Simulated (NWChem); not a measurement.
Molecule: C3H7N; SMILES NCC=C

```xyz
11

C      0.0220     1.8531    -0.2341
C      0.2806     0.6824     0.3493
C     -0.5244    -0.5673     0.1682
N      0.3349    -1.6872    -0.1676
H     -0.8266     1.9771    -0.9155
H      0.6426     2.7343    -0.0506
H      1.1452     0.5798     1.0167
H     -1.0163    -0.8021     1.1304
H     -1.3448    -0.3663    -0.5541
H      0.7353    -1.5569    -1.0947
H     -0.1972    -2.5536    -0.1967
```
Atoms are numbered in this order, from 1.

Program: NWChem. The geometry was optimised at PBE0/def2-SVP. Level: PBE0/def2-SVP with SMD (1 M gas to 1 M solution), gas-phase geometry.

For solvent n-hexane:

```
Property                                     Value
-------------------------------------------  -----
cavity-dispersion-structure term (kcal/mol)   -0.5
dipole in solution (D)                        1.47
```

Task: How do the values read with solvent water instead?

Result: The cavity-dispersion-structure term (kcal/mol) comes out as 2.2 and the dipole in solution (D) is 1.70.
